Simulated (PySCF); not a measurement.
**RbV (triplet) from a short PySCF script**

Wanted: energy and properties of RbV (triplet) from PySCF.

Method: method and basis as typed in the script; program: PySCF 2.14.0.

## (1) The system as given

RbV (triplet): 2 atoms, charge 0, spin multiplicity 3.

Bond lengths: Rb1–V2 3.290 Å.

## (2) The script as written

Contents of input.py:

```python
from pyscf import gto, scf

mol = gto.M(
    atom='Rb 0 0 0; V 0 0 3.29',
    basis='ano-rcc-vdzp',
    charge=0,
    spin=2,
    symmetry=True,
    verbose=3,
)
mf = scf.UHF(mol)
mf = mf.sfx2c1e()
mf.max_cycle = 2
mf = mf.newton()
mf.kernel()
mf.analyze()
print('orbital energies (hartree):', [e[max(0, n-3):n+3].round(4) for e, n in zip(mf.mo_energy, mol.nelec)])
```

Run with:

```bash
$ python input.py
```

Standard output:

```text
SCF not converged.
SCF energy = -3927.13114527733 after 2 cycles  <S^2> = 3.0039569  2S+1 = 3.6077455
TODO: total wave-function symmetry for Coov
alpha occupancy for each irrep:     A1  E1x  E1y  E2x  E2y  E3x  E3y
                                    16    7    7    0    0    0    0
beta  occupancy for each irrep:     A1  E1x  E1y  E2x  E2y  E3x  E3y
                                    16    6    6    0    0    0    0
**** MO energy ****
alpha MO #1 (A1 #1), energy= -561.749117107258 occ= 1
alpha MO #2 (A1 #2), energy= -202.843328513494 occ= 1
alpha MO #3 (A1 #3), energy= -77.4661523074962 occ= 1
alpha MO #4 (A1 #4), energy= -68.4845155557594 occ= 1
alpha MO #5 (E1x #1), energy= -68.4843950807679 occ= 1
alpha MO #6 (E1y #1), energy= -68.4843950807689 occ= 1
alpha MO #7 (A1 #5), energy= -24.1689661490112 occ= 1
alpha MO #8 (E1x #2), energy= -20.0741617805552 occ= 1
alpha MO #9 (E1y #2), energy= -20.0741617805621 occ= 1
alpha MO #10 (A1 #6), energy= -20.0700858677264 occ= 1
alpha MO #11 (A1 #7), energy= -12.5563054877958 occ= 1
alpha MO #12 (A1 #8), energy= -9.58109869354517 occ= 1
alpha MO #13 (E1x #3), energy= -9.58062957890853 occ= 1
alpha MO #14 (E1y #3), energy= -9.58062957893206 occ= 1
alpha MO #15 (A1 #9), energy= -4.64238449882161 occ= 1
alpha MO #16 (E1x #4), energy= -4.64224967365763 occ= 1
alpha MO #17 (E1y #4), energy= -4.64224967363825 occ= 1
alpha MO #18 (E2x #1), energy= -4.64198194507358 occ= 1
alpha MO #19 (E2y #1), energy= -4.64198194507646 occ= 1
alpha MO #20 (A1 #10), energy= -3.32547685765173 occ= 1
alpha MO #21 (A1 #11), energy= -2.20868737481095 occ= 1
alpha MO #22 (E1x #5), energy= -2.1179103267202 occ= 1
alpha MO #23 (E1y #5), energy= -2.11791032671534 occ= 1
alpha MO #24 (A1 #12), energy= -1.56677969920652 occ= 1
alpha MO #25 (A1 #13), energy= -0.814032178902946 occ= 1
alpha MO #26 (E1x #6), energy= -0.809356754469982 occ= 1
alpha MO #27 (E1y #6), energy= -0.80935675445796 occ= 1
alpha MO #28 (E1x #7), energy= -0.47451847942459 occ= 1
alpha MO #29 (E1y #7), energy= -0.474518479427954 occ= 1
alpha MO #30 (A1 #14), energy= -0.452308776410264 occ= 1
alpha MO #31 (A1 #15), energy= -0.260575184730791 occ= 1
alpha MO #32 (A1 #16), energy= 0.0241531578997933 occ= 0
alpha MO #33 (E1x #8), energy= 0.024593525993898 occ= 0
alpha MO #34 (E1y #8), energy= 0.0245935259577023 occ= 0
alpha MO #35 (A1 #17), energy= 0.058729588739429 occ= 0
alpha MO #36 (A1 #18), energy= 0.0811020142376093 occ= 0
alpha MO #37 (E1x #9), energy= 0.0834069326294437 occ= 0
alpha MO #38 (E1y #9), energy= 0.0834069326441109 occ= 0
alpha MO #39 (E2x #2), energy= 0.101382209169798 occ= 0
alpha MO #40 (E2y #2), energy= 0.101382209195998 occ= 0
alpha MO #41 (A1 #19), energy= 0.195598288876371 occ= 0
alpha MO #42 (A1 #20), energy= 0.489521582410244 occ= 0
alpha MO #43 (E1x #10), energy= 0.535489193361577 occ= 0
alpha MO #44 (E1y #10), energy= 0.53548919338887 occ= 0
[... 31 lines left out ...]
beta  MO #11 (A1 #7), energy= -12.5577868805768 occ= 1
beta  MO #12 (A1 #8), energy= -9.58109574673652 occ= 1
beta  MO #13 (E1x #3), energy= -9.58104895436029 occ= 1
beta  MO #14 (E1y #3), energy= -9.5810489543838 occ= 1
beta  MO #15 (A1 #9), energy= -4.64255229287555 occ= 1
beta  MO #16 (E1x #4), energy= -4.64245829526105 occ= 1
beta  MO #17 (E1y #4), energy= -4.64245829524168 occ= 1
beta  MO #18 (E2x #1), energy= -4.64233288422436 occ= 1
beta  MO #19 (E2y #1), energy= -4.64233288422725 occ= 1
beta  MO #20 (A1 #10), energy= -3.1220518454236 occ= 1
beta  MO #21 (E1x #5), energy= -1.94037708994186 occ= 1
beta  MO #22 (E1y #5), energy= -1.94037708993673 occ= 1
beta  MO #23 (A1 #11), energy= -1.81189133035744 occ= 1
beta  MO #24 (A1 #12), energy= -1.57124299594581 occ= 1
beta  MO #25 (A1 #13), energy= -0.814155778082717 occ= 1
beta  MO #26 (E1x #6), energy= -0.811543143679081 occ= 1
beta  MO #27 (E1y #6), energy= -0.811543143667352 occ= 1
beta  MO #28 (A1 #14), energy= -0.244466841786256 occ= 1
beta  MO #29 (A1 #15), energy= -0.119699105912837 occ= 1
beta  MO #30 (E1x #7), energy= 0.0094986484813506 occ= 0
beta  MO #31 (E1y #7), energy= 0.00949864845131999 occ= 0
beta  MO #32 (A1 #16), energy= 0.0390815945538208 occ= 0
beta  MO #33 (E1x #8), energy= 0.0830608061396333 occ= 0
beta  MO #34 (E1y #8), energy= 0.0830608061453806 occ= 0
beta  MO #35 (A1 #17), energy= 0.0907678229940665 occ= 0
beta  MO #36 (E2x #2), energy= 0.163124784109652 occ= 0
beta  MO #37 (E2y #2), energy= 0.163124784136452 occ= 0
beta  MO #38 (A1 #18), energy= 0.207507037378582 occ= 0
beta  MO #39 (E1x #9), energy= 0.215582285360141 occ= 0
beta  MO #40 (E1y #9), energy= 0.215582285360687 occ= 0
beta  MO #41 (A1 #19), energy= 0.229241366682564 occ= 0
beta  MO #42 (A1 #20), energy= 0.516947876342543 occ= 0
beta  MO #43 (E1x #10), energy= 0.583417144417044 occ= 0
beta  MO #44 (E1y #10), energy= 0.583417144439361 occ= 0
beta  MO #45 (E2x #3), energy= 0.586506795290679 occ= 0
beta  MO #46 (E2y #3), energy= 0.586506795301093 occ= 0
beta  MO #47 (A1 #21), energy= 0.622696964647077 occ= 0
beta  MO #48 (E2x #4), energy= 0.743907910414955 occ= 0
beta  MO #49 (E2y #4), energy= 0.743907910422389 occ= 0
beta  MO #50 (E1x #11), energy= 0.775971625637641 occ= 0
beta  MO #51 (E1y #11), energy= 0.775971625638122 occ= 0
beta  MO #52 (A1 #22), energy= 0.8111754971595 occ= 0
beta  MO #53 (E1x #12), energy= 0.934312393621038 occ= 0
beta  MO #54 (E1y #12), energy= 0.934312393610619 occ= 0
beta  MO #55 (A1 #23), energy= 1.20279347765717 occ= 0
beta  MO #56 (E1x #13), energy= 1.7191318162015 occ= 0
beta  MO #57 (E1y #13), energy= 1.719131816205 occ= 0
beta  MO #58 (A1 #24), energy= 2.13751779461291 occ= 0
beta  MO #59 (E3x #1), energy= 2.91783274003326 occ= 0
beta  MO #60 (E3y #1), energy= 2.91783274003815 occ= 0
beta  MO #61 (E2x #5), energy= 2.97709306312997 occ= 0
beta  MO #62 (E2y #5), energy= 2.97709306309672 occ= 0
beta  MO #63 (E1x #14), energy= 3.01341806551718 occ= 0
beta  MO #64 (E1y #14), energy= 3.01341806550368 occ= 0
beta  MO #65 (A1 #25), energy= 3.0483727003306 occ= 0
 ** Mulliken pop alpha/beta on meta-lowdin orthogonal AOs **
 ** Mulliken atomic charges   ( Nelec_alpha | Nelec_beta ) **
charge of  0Rb =     -0.00141  (    18.04973     18.95168 )
charge of  1V =      0.00141  (    12.95027     10.04832 )
Dipole moment(X, Y, Z, Debye): -0.00000,  0.00000,  1.12711
orbital energies (hartree): [array([-0.4745, -0.4523, -0.2606,  0.0242,  0.0246,  0.0246]), array([-0.8115, -0.2445, -0.1197,  0.0095,  0.0095,  0.0391])]
```

It took 20 s on 1 thread, shared host.

## (3) Diagnosis

The run ended without converging, so the numbers of the unconverged step are no properties of the system. The limit of 2 cycles is too low.

## (4) Second try

Changes to input.py since step 2:

```diff
@@ -12,3 +12,2 @@
 mf = mf.sfx2c1e()
-mf.max_cycle = 2
 mf = mf.newton()
```

Run with:

```bash
$ python input.py
```

The end of its log:

```text
[... earlier lines left out ...]
beta  MO #64 (E1y #14), energy= 2.98535228557653 occ= 0
beta  MO #65 (A1 #25), energy= 3.02037962053498 occ= 0
 ** Mulliken pop alpha/beta on meta-lowdin orthogonal AOs **
 ** Mulliken atomic charges   ( Nelec_alpha | Nelec_beta ) **
charge of  0Rb =     -0.05474  (    18.07406     18.98068 )
charge of  1V =      0.05474  (    12.92594     10.01932 )
Dipole moment(X, Y, Z, Debye): -0.00000,  0.00000,  2.74669
orbital energies (hartree): [array([-0.506 , -0.4771, -0.2771,  0.0208,  0.0208,  0.0265]), array([-0.8055, -0.2499, -0.1292,  0.0089,  0.0089,  0.0377])]
```

It took 21 s on 1 thread, shared host.

## (5) Summary of results

```
  quantity                                               value
 first try                                  not converged: SCF
      edit                                 cycle limit: 2 → 50
second try  E(SCF) = -3927.143254 Eh, ⟨S²⟩ = 3.064, μ = 2.75 D
```

**Reading.** With that edit the run ends normally. ⟨S²⟩ = 3.06 against 2.00 for a pure state: the determinant is spin-contaminated. The bond length is a typed value, not an optimised one. No search for the lowest state was made; open d or f shells can end in a higher solution. The triplet is typed in the script; nothing here shows that it is the ground state.
